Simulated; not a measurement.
# CH6Ge (methyl germane) at BHLYP/def2-SVPD

Aim: the electronic atomisation energy of CH6Ge (methyl germane) at BHLYP/def2-SVPD, from 4 runs. 

The calculation is run with an electronic-structure code.

28 further runs of the same task are left out: 28 set aside as unsound or not needed.

### 1 The system as given

CH6Ge: 8 atoms, total charge 0, spin state singlet. As SMILES, `[CH3][GeH3]`. The shape is that of a PBE0-D4/def2-TZVP optimisation.

Bond lengths: C1–Ge2 1.953 Å, C1–H3 1.090 Å, C1–H4 1.090 Å, C1–H5 1.091 Å, Ge2–H6 1.539 Å, Ge2–H7 1.539 Å, Ge2–H8 1.539 Å. Some angles: C1–Ge2–H6 110.4°, C1–Ge2–H7 110.4°, C1–Ge2–H8 110.4°, Ge2–C1–H3 110.3°, Ge2–C1–H4 110.3°, Ge2–C1–H5 110.3°, H6–Ge2–H7 108.5°, H6–Ge2–H8 108.5°, H7–Ge2–H8 108.5°, H3–C1–H4 108.6°.

### 2 A single-point energy at BHLYP/def2-SVPD

run.yaml

```yaml
crystal:
  periodic: [false, false, false]
  atoms:
    - {symbol: C, position_ang: [-0.310900, 0.190300, -0.971400]}
    - {symbol: Ge, position_ang: [0.296900, -0.181900, 0.846700]}
    - {symbol: H, position_ang: [-1.380100, 0.404200, -0.976500]}
    - {symbol: H, position_ang: [0.218800, 1.052200, -1.378400]}
    - {symbol: H, position_ang: [-0.124600, -0.669400, -1.616000]}
    - {symbol: H, position_ang: [0.030700, 1.028200, 1.760100]}
    - {symbol: H, position_ang: [1.807100, -0.479600, 0.857700]}
    - {symbol: H, position_ang: [-0.445700, -1.401200, 1.422100]}
basis:
  gaussian:
    orbitals: def2-SVPD
accuracy: high
hamiltonian:
  xc: {name: BHLYP}
output: {orbitals: {seedname: orbitals}}
```

Started as:

```console
$ dft run run.yaml --threads 1 --pin off --max-ram 3480MiB --events-out events.jsonl --progress --plain --runs-dir runs
```

What it wrote:

```text
Warning: RAYON_NUM_THREADS=1 ignored (pool sized by the plan → 1); use --threads N
Functional definition: BHLYP
  name "BHLYP"
  parameter a = 0.5
  exchange = (1 - a)*b88_x + a*exact_x
  correlation = lyp_c
2130 factors; integrals over basis functions are off by at most 4.4e-9 eV
mean field evaluation 1: about -57641.1128 eV, gradient 3.4e1 eV
mean field evaluation 2: about -57641.5424 eV, gradient 3.0e1 eV
mean field evaluation 4: about -57643.6726 eV, gradient 1.4e0 eV
mean field evaluation 8: about -57643.7691 eV, gradient 2.1e-2 eV
mean field evaluation 16: about -57643.7691 eV, gradient 1.8e-6 eV
mean field -57643.76905654 eV, -2118.3694404778 hartree, gradient 2.0e-8 eV, S^2 0.000000; 0 other end points of the search recorded, 0 dependent functions left out
reference -57643.76908558 eV, -2118.3694415450 hartree; 22, 22 occupied and 84, 84 virtual orbitals, 2130 factors
Total energy: -57643.76908558 eV, -2118.3694415450 hartree
```

It took 9.9 s on 1 thread of Arm Neoverse V1, shared host; peak memory 0.35 GiB.

### 3 The C atom at the same level

job.yaml

```yaml
crystal:
  periodic: [false, false, false]
  atoms:
    - {symbol: C, position_ang: [0.000000, 0.000000, 0.000000]}
basis:
  gaussian:
    orbitals: def2-SVPD
total_charge: 0
magnetization:
  spin_polarized: true
  initial_magnetization: 2
hamiltonian:
  xc: {name: BHLYP}
accuracy: high
```

Run the same way, it converges to -37.80276 Eh (log not shown).

### 4 The Ge atom at the same level

in.yaml

```yaml
crystal:
  periodic: [false, false, false]
  atoms:
    - {symbol: Ge, position_ang: [0.000000, 0.000000, 0.000000]}
basis:
  gaussian: {orbitals: def2-SVPD}
magnetization: {spin_polarized: true, initial_magnetization: 2}
hamiltonian: {xc: {name: BHLYP}}
accuracy: high
```

Run the same way, it converges to -2076.64333 Eh (log not shown).

### 5 The H atom at the same level

input.yaml

```yaml
crystal:
  periodic: [false, false, false]
  atoms:
    - symbol: H
      position_ang: [0.000000, 0.000000, 0.000000]
basis:
  gaussian: {orbitals: def2-SVPD}
magnetization: {spin_polarized: true, initial_magnetization: 1}
hamiltonian: {xc: {name: BHLYP}}
accuracy: high
```

Run the same way, it converges to -0.49784 Eh (log not shown).

### 6 Summary of results

At BHLYP/def2-SVPD:

| quantity | value |
| --- | --- |
| molecule: total energy | -2118.36944 Eh |
| molecule: HOMO energy | -10.11 eV |
| molecule: LUMO energy | 0.85 eV |
| molecule: HOMO–LUMO gap | 10.96 eV |
| C atom: total energy | -37.80276 Eh |
| C atom: ⟨S²⟩ | 2.005 |
| Ge atom: total energy | -2076.64333 Eh |
| Ge atom: ⟨S²⟩ | 2.004 |
| H atom: total energy | -0.49784 Eh |
| H atom: ⟨S²⟩ | 0.750 |
| electronic atomisation energy | 25.478 eV |

**Reading.** Taking the molecule apart into free atoms costs 25.48 eV (588 kcal/mol), before zero-point energy and without spin-orbit coupling.
